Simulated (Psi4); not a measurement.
**A workflow on HfHSCl3 (SMILES [SH][Hf]([Cl])([Cl])[Cl])**

Wanted: a structure relaxation (PBE-D4/def2-SVP), then a structure relaxation (PBE0-D4/def2-TZVP) of HfHSCl3. The job is set up through a Python script.

Program for the calculation: Psi4 1.11.

## 1. Starting point

HfHSCl3: 6 atoms, total charge 0, spin state singlet. SMILES: `[SH][Hf]([Cl])([Cl])[Cl]`. The shape comes from a force field and isn't a relaxed structure. The run starts from this shape.

Bond lengths: S1–Hf2 2.513 Å, Hf2–Cl3 1.722 Å, Hf2–Cl4 2.577 Å, Hf2–Cl5 2.241 Å, S1–H6 1.288 Å. Angles: S1–Hf2–Cl3 86.8°, S1–Hf2–Cl4 111.4°, S1–Hf2–Cl5 86.3°, Cl3–Hf2–Cl4 92.5°, Cl3–Hf2–Cl5 104.7°, Cl4–Hf2–Cl5 156.1°, Hf2–S1–H6 62.5°.

## 2. A geometry optimisation at PBE-D4/def2-SVP (density fitting, core potential) (run 1)

Input file job.py:

```python
import psi4

psi4.set_memory('3300 MB')
psi4.set_num_threads(2)
psi4.core.set_output_file('output.dat', False)

m = psi4.geometry("""
S     -1.554948     0.952974    -0.499845
Hf     0.568623    -0.311007    -0.045280
Cl     1.236740     1.189745     0.470886
Cl     0.594539    -1.275487     2.344062
Cl     0.862203    -0.331732    -2.266780
H     -1.663391    -0.254386    -0.064556
symmetry c1
""")

psi4.set_options({
    'basis': 'def2-SVP',
    'scf_type': 'df',
    'geom_maxiter': 60,
    'max_force_g_convergence': 0.0005,
})

result = psi4.optimize('PBE-D4')
print('E =', round(result, 9))
m.save_xyz_file('final.xyz', False)
for k, v in sorted(psi4.core.scalar_variables().items()):
    print(f'{k:45s} {v:18.10f}')
```

Started as:

```sh
$ python job.py
```

output.dat:

```text
gradient() will perform analytic gradient computation.

   => Loading Basis Set <=

    Name: DEF2-SVP
    Role: ORBITAL
    Keyword: BASIS

    !!!  WARNING: ECP capability is in beta. Please check occupations closely.  !!!

   => PBE-D4(BJ,EEQ)ATM: Empirical Dispersion <=

        a1 =       0.385750
        a2 =       4.806885
       alp =      16.000000
        s6 =       1.000000
        s8 =       0.959481
        s9 =       1.000000
        ga =       3.000000
        gc =       2.000000
        wf =       6.000000

         ---------------------------------------------------------
                                   SCF
                              RKS Reference
                        2 Threads,   3147 MiB Core
         ---------------------------------------------------------

  ==> Geometry <==

    Molecular point group: c1
    Full point group: C1

    Geometry (in Angstrom), charge = 0, multiplicity = 1:

       Center              X                  Y                   Z               Mass
    ------------   -----------------  -----------------  -----------------  -----------------
         S           -2.011534968585     1.079930761105    -0.484033819427    31.972071174400
         HF           0.112036031415    -0.184050238895    -0.029468819427   179.946557000000
         CL           0.780153031415     1.316701761105     0.486697180573    34.968852682000
         CL           0.137952031415    -1.148530238895     2.359873180573    34.968852682000
         CL           0.405616031415    -0.204775238895    -2.250968819427    34.968852682000
         H           -2.119977968585    -0.127429238895    -0.048744819427     1.007825032230

  Running in c1 symmetry.

  Rotational constants: A =      0.05807  B =      0.03250  C =      0.02820 [cm^-1]
  Rotational constants: A =   1740.76706  B =    974.45043  C =    845.51333 [MHz]
  Nuclear repulsion =  466.887086940291681

  Charge       = 0
  Multiplicity = 1
  Electrons    = 80
  Nalpha       = 40
  Nbeta        = 40

  ==> Algorithm <==

  SCF Algorithm Type is DF.
  DIIS enabled.
  MOM disabled.
  Fractional occupation disabled.
  Guess Type is SAD.
  Energy threshold   = 1.00e-08
  Density threshold  = 1.00e-08
  Integral threshold = 1.00e-12

  ==> Primary Basis <==

  Basis Set: DEF2-SVP
    Blend: DEF2-SVP
    Number of shells: 47
    Number of basis functions: 109
    Number of Cartesian functions: 118
    Spherical Harmonics?: true
    Max angular momentum: 3

  Core potential: DEF2-SVP
    Number of shells: 4
    Number of ECP primitives: 10
    Number of ECP core electrons: 60
    Max angular momentum: 3

  ==> DFT Potential <==

   => LibXC <=

    Version 7.1.2

   => Composite Functional: PBE-D4BJEEQATM <=

    PBE GGA Exchange-Correlation Functional

    Deriv               =              1
    GGA                 =           TRUE
    Meta                =          FALSE

    Exchange Hybrid     =          FALSE
    MP2 Hybrid          =          FALSE

   => Exchange Functionals <=

    1.0000     XC_GGA_X_PBE

   => Correlation Functionals <=

    1.0000     XC_GGA_C_PBE

   => LibXC Density Thresholds  <==

    XC_GGA_C_PBE:  1.00E-12
    XC_GGA_X_PBE:  1.00E-15

   => Molecular Quadrature <=

    Radial Scheme          =       TREUTLER
    Pruning Scheme         =           NONE
    Nuclear Scheme         =       TREUTLER

    Blocking Scheme        =         OCTREE
    BS radius alpha        =              1
    Pruning alpha          =              1
    Radial Points          =             75
    Spherical Points       =            302
    Total Points           =         129844
    Total Blocks           =           1074
    Max Points             =            256
    Max Functions          =            101
    Weights Tolerance      =       1.00E-15

   => Loading Basis Set <=

    Name: (DEF2-SVP AUX)
    Role: JKFIT
    Keyword: DF_BASIS_SCF

  ==> Integral Setup <==

  DFHelper Memory: AOs need 0.071 GiB; user supplied 2.019 GiB.
  SCF_SUBTYPE=INCORE selected. In-core MEM_DF algorithm will be used.
  Using in-core AOs.

  ==> MemDFJK: Density-Fitted J/K Matrices <==

    J tasked:                   Yes
    K tasked:                    No
    wK tasked:                   No
    Memory [MiB]:              2067
    Algorithm:                 Core
    Schwarz Cutoff:           1E-12
    Mask sparsity (%):       5.7234
    Fitting Condition:        1E-10

   => Auxiliary Basis Set <=

  Basis Set: (DEF2-SVP AUX)
    Blend: DEF2-UNIVERSAL-JKFIT
    Number of shells: 203
    Number of basis functions: 757
    Number of Cartesian functions: 981
    Spherical Harmonics?: true
    Max angular momentum: 6

  Cached 100.0% of DFT collocation blocks in 0.286 [GiB].

  Minimum eigenvalue in the overlap matrix is 6.7399187517E-03.
  Reciprocal condition number of the overlap matrix is 1.4677720405E-03.
    Using symmetric orthogonalization.

  ==> Pre-Iterations <==

  SCF Guess: Superposition of Atomic Densities via on-the-fly atomic UHF (no occupation information).

   -------------------------
    Irrep   Nso     Nmo
   -------------------------
     A        109     109
   -------------------------
    Total     109     109
   -------------------------

  ==> Iterations <==

                           Total Energy        Delta E     RMS |[F,P]|

[... 2 lines left out ...]
   @DF-RKS iter   2: -1825.75450011131602    1.27052e-01   7.10645e-03 DIIS/ADIIS
[... 8 lines left out ...]
   @DF-RKS iter  11: -1826.10602923951183   -3.68800e-10   5.95702e-08 DIIS
[... 42 lines left out ...]
    DFT Exchange-Correlation Energy =    -116.3791413567101216
[... 152 lines left out ...]
	Measures of convergence in internal coordinates in au.
[... 154 lines left out ...]
   @DF-RKS iter   3: -1826.31434482082591   -7.37459e-01   1.02866e-03 DIIS/ADIIS
[... 8 lines left out ...]
   @DF-RKS iter  12: -1826.32235780595897   -7.04858e-12   4.15511e-09 DIIS
[... 22 lines left out ...]
    VV10 Nonlocal Energy =                  0.0000000000000000
[... 120 lines left out ...]
	  Convergence Criteria              o    5.00e-04 *             o             o             o
[... 117 lines left out ...]
   @DF-RKS iter   6: -1826.37753443466863   -6.18802e-06   1.06704e-05 DIIS
[... 22 lines left out ...]
    Nuclear Repulsion Energy =            443.3828473294818195
[... 22 lines left out ...]
 Dipole Z            :         -2.1914514            2.1144972           -0.0769542
[... 215 lines left out ...]
   @DF-RKS iter   1: -1826.40318227634157   -7.11551e-04   8.93024e-04 DIIS/ADIIS
[... 8 lines left out ...]
   @DF-RKS iter  10: -1826.41006988264530   -1.61435e-10   3.78078e-08 DIIS
[... 22 lines left out ...]
    Empirical Dispersion Energy =          -0.0088802909484567
[... 119 lines left out ...]
	   Step    Total Energy     Delta E     Max Force     RMS Force      Max Disp      RMS Disp
[... 118 lines left out ...]
   @DF-RKS iter   5: -1826.42244878656152   -1.83115e-05   1.20869e-05 DIIS
[... 19 lines left out ...]
  @DF-RKS Final Energy: -1826.42245004737515
[... 25 lines left out ...]
 Dipole Y            :        -21.6060918           21.0752337           -0.5308581
[... 215 lines left out ...]
   @DF-RKS iter   0: -1826.41769015836076   -1.82642e+03   5.32316e-03
[... 8 lines left out ...]
   @DF-RKS iter   9: -1826.42921650297171   -2.30102e-10   3.91755e-08 DIIS
[... 22 lines left out ...]
    Empirical Dispersion Energy =          -0.0084787351749309
[... 119 lines left out ...]
	   Step    Total Energy     Delta E     Max Force     RMS Force      Max Disp      RMS Disp
[... 118 lines left out ...]
   @DF-RKS iter   5: -1826.43358209206963   -9.86403e-06   6.32599e-06 DIIS
[... 22 lines left out ...]
    Nuclear Repulsion Energy =            427.0110148071514686
[... 22 lines left out ...]
 Dipole Z            :         -1.2061009            1.2898904            0.0837895
[... 215 lines left out ...]
   @DF-RKS iter   1: -1826.43657678705995   -4.58235e-03   1.97331e-04 DIIS/ADIIS
[... 8 lines left out ...]
   @DF-RKS iter  10: -1826.43688747651868   -5.45697e-12   4.63381e-09 DIIS
[... 22 lines left out ...]
    VV10 Nonlocal Energy =                  0.0000000000000000
[... 144 lines left out ...]
    Weights Tolerance      =       1.00E-15
[... 39 lines left out ...]
   @DF-RKS iter   7: -1826.43843435931058   -4.54293e-10   3.75006e-08 DIIS
[... 22 lines left out ...]
    DFT Exchange-Correlation Energy =    -116.0518106137882626
[... 115 lines left out ...]
	Measures of convergence in internal coordinates in au.
[... 116 lines left out ...]
   @DF-RKS iter   4: -1826.43846834968008   -2.20427e-07   3.91906e-06 DIIS
[... 22 lines left out ...]
    One-Electron Energy =               -3385.9733512078719286
[... 65 lines left out ...]
    Weights Tolerance      =       1.00E-15
[... 166 lines left out ...]
   @DF-RKS iter   2: -1826.43844424512986    3.87954e-05   8.22905e-05 DIIS
[... 14 lines left out ...]
    Final Occupation by Irrep:
[... 30 lines left out ...]
 Dipole X            :          6.6338035           -6.8931568           -0.2593533
[... 208 lines left out ...]
                           Total Energy        Delta E     RMS |[F,P]|
[... 9 lines left out ...]
   @DF-RKS iter   8: -1826.43851092498790   -9.54969e-12   1.33049e-08 DIIS
[... 22 lines left out ...]
    Empirical Dispersion Energy =          -0.0082351814261968
[... 119 lines left out ...]
	   Step    Total Energy     Delta E     Max Force     RMS Force      Max Disp      RMS Disp
[... 112 lines left out ...]
   @DF-RKS iter   5: -1826.43846985940445   -1.88245e-07   2.38418e-06 DIIS
[... 22 lines left out ...]
    One-Electron Energy =               -3385.7449219802201696
[... 65 lines left out ...]
    Weights Tolerance      =       1.00E-15
[... 155 lines left out ...]
   @DF-RKS iter   2: -1826.43840611471046    7.43141e-05   1.16362e-04 DIIS/ADIIS
[... 34 lines left out ...]
    Final Occupation by Irrep:
[... 4 lines left out ...]

  @DF-RKS Final Energy: -1826.43851506887972

   => Energetics <=

    Nuclear Repulsion Energy =            426.2151633986788397
    One-Electron Energy =               -3385.7951481319769300
    Two-Electron Energy =                1249.1999202634658559
    DFT Exchange-Correlation Energy =    -116.0502181569879099
    Empirical Dispersion Energy =          -0.0082324420592924
    VV10 Nonlocal Energy =                  0.0000000000000000
    Total Energy =                      -1826.4385150688797239

Computation Completed

Properties will be evaluated at   0.000000,   0.000000,   0.000000 [a0]

Properties computed using the SCF density matrix

 Multipole Moments:

 ------------------------------------------------------------------------------------
     Multipole            Electronic (a.u.)      Nuclear  (a.u.)        Total (a.u.)
 ------------------------------------------------------------------------------------

 L = 1.  Multiply by 2.5417464519 to convert [e a0] to [Debye]
 Dipole X            :          6.4753193           -6.7415760           -0.2662567
 Dipole Y            :         -0.3435762            0.1380231           -0.2055530
 Dipole Z            :          1.0614949           -0.9016673            0.1598276
 Magnitude           :                                                    0.3724104

 ------------------------------------------------------------------------------------

	total time  =         18 seconds =       0.30 minutes

         ------------------------------------------------------------
                                   SCF GRAD
         ------------------------------------------------------------

  ==> Geometry <==

    Molecular point group: c1
    Full point group: C1

    Geometry (in Angstrom), charge = 0, multiplicity = 1:

       Center              X                  Y                   Z               Mass
    ------------   -----------------  -----------------  -----------------  -----------------
         S           -2.264273678826     0.801581478924    -0.244702962898    31.972071174400
         HF           0.015112023447     0.001236135855     0.006432043636   179.946557000000
         CL           1.340517228024     1.851441991033     0.543941983800    34.968852682000
         CL           0.005564721695    -1.652485890043     1.665771210078    34.968852682000
         CL           0.725056251524    -0.926909833579    -2.025868844701    34.968852682000
         H           -2.729803215978    -0.391885139242     0.235567156217     1.007825032230

  Nuclear repulsion =  426.215163398678897

   => Molecular Quadrature <=

    Radial Scheme          =       TREUTLER
    Pruning Scheme         =           NONE
    Nuclear Scheme         =       TREUTLER

    Blocking Scheme        =         OCTREE
    BS radius alpha        =              1
    Pruning alpha          =              1
    Radial Points          =             75
    Spherical Points       =            302
    Total Points           =         130332
    Total Blocks           =           1116
    Max Points             =            256
    Max Functions          =             97
    Weights Tolerance      =       1.00E-15

  -Total Gradient:
     Atom            X                  Y                   Z
    ------   -----------------  -----------------  -----------------
       1        0.000144003298    -0.000029193073    -0.000424731988
       2       -0.000064064332     0.000437627203    -0.000076530427
       3        0.000012663429    -0.000513699492     0.000130194952
       4       -0.000414370807     0.000022708943     0.000245123954
       5       -0.000131885660     0.000170786904    -0.000153223193
       6        0.000097468920    -0.000014196730     0.000423489631

	total time  =         10 seconds =       0.17 minutes

    			-----------------------------------------

    			 OPTKING 3.0: for geometry optimizations

    			        with contributions from

    			-----------------------------------------

	                            ===> Fragment 1 <==

	 Z (Atomic Numbers)          Masses                          Geom
	      16.000000            31.972071         -4.27885713  1.51476946 -0.46242158
	      72.000000            179.946557         0.02855759  0.00233596  0.01215480
	      17.000000            34.968853          2.53321043  3.49871830  1.02790138
	      17.000000            34.968853          0.01051580 -3.12274576  3.14785137
	      17.000000            34.968853          1.37015774 -1.75160573 -3.82833728
	       1.000000             1.007825         -5.15858045 -0.74055559  0.44515741

	 - Coordinate -           - BOHR/RAD -       - ANG/DEG -
	 R(1,2)           =         4.589826           2.428831
	 R(1,6)           =         2.585363           1.368115
	 R(2,3)           =         4.419244           2.338563
[... 38 lines of this table left out ...]
	 O(5,2,4,6)       =         1.129965          64.742237

	        --- Internal Coordinate Step in ANG or DEG, aJ/ANG or AJ/DEG ---
	-------------------------------------------------------------------------------
	           Coordinate      Previous         Force          Change          New
	           ----------      --------        ------          ------        ------
	               R(1,2)       2.42883        0.00135        0.00178       2.43061
	               R(1,6)       1.36812       -0.00131       -0.00464       1.36348
	               R(2,3)       2.33856        0.00273        0.00244       2.34100
[... 38 lines of this table left out ...]
	           O(5,2,4,6)      64.74224        0.00001        1.30835      66.05059
	-------------------------------------------------------------------------------

	                                 ==> Convergence Check <==

	Measures of convergence in internal coordinates in au.

	Criteria marked as inactive (o), active & met (*), and active & unmet ( ).

	----------------------------------------------------------------------------------------------
	   Step    Total Energy     Delta E     Max Force     RMS Force      Max Disp      RMS Disp
	----------------------------------------------------------------------------------------------
	  Convergence Criteria              o    5.00e-04 *             o             o             o
	----------------------------------------------------------------------------------------------
	    16   -1826.43851507   -4.52e-05 o    3.31e-04 *    1.65e-04 o    7.15e-02 o    3.10e-02 o  ~
	----------------------------------------------------------------------------------------------

Next Geometry in Ang
	Fragment 1 (Ang)

	    S  -2.2716763628   0.8099453353  -0.2228836133
	   Hf   0.0100234520   0.0070775489   0.0161222116
	   Cl   1.3550847924   1.8479898087   0.5472812826
	   Cl   0.0601418109  -1.6509407669   1.6640563147
	   Cl   0.7157601569  -0.9419875795  -2.0077810331
	    H  -2.7771605195  -0.3891056034   0.1843454235

    Final optimized geometry and variables:
    Molecular point group: c1
    Full point group: C1

    Geometry (in Angstrom), charge = 0, multiplicity = 1:

    S           -2.264273678826     0.801581478924    -0.244702962898
    HF           0.015112023447     0.001236135855     0.006432043636
    CL           1.340517228024     1.851441991033     0.543941983800
    CL           0.005564721695    -1.652485890043     1.665771210078
    CL           0.725056251524    -0.926909833579    -2.025868844701
    H           -2.729803215978    -0.391885139242     0.235567156217

[set-up sections that repeat, and orbital energies of the middle runs, are left out above]
```

It took 6.9 min on 2 threads of Intel Xeon at 2.50GHz (Skylake/Cascade Lake), shared host; peak memory 0.69 GiB.

Step by step:

```tsv
step	energy from the first frame kept (eV)	largest force (eV/Å)
0	0.0000	36.4071
1	-5.8866	11.5328
2	-7.3881	6.0663
3	-8.2734	2.2690
4	-8.6102	0.6879
5	-8.7944	0.9309
6	-8.9132	1.0078
7	-9.0031	0.7930
8	-9.0382	0.4476
9	-9.0435	0.1925
10	-9.0452	0.0513
11	-9.0461	0.0627
12	-9.0470	0.0971
13	-9.0473	0.0389
14	-9.0462	0.0948
15	-9.0474	0.0273
```

After the run. Bond lengths: S1–Hf2 2.429 Å, Hf2–Cl3 2.339 Å, Hf2–Cl4 2.343 Å, Hf2–Cl5 2.344 Å, S1–H6 1.368 Å. Angles: S1–Hf2–Cl3 107.2°, S1–Hf2–Cl4 107.6°, S1–Hf2–Cl5 109.0°, Cl3–Hf2–Cl4 113.5°, Cl3–Hf2–Cl5 109.9°, Cl4–Hf2–Cl5 109.6°, Hf2–S1–H6 89.7°.

(Part 1 of 2 ends here.)
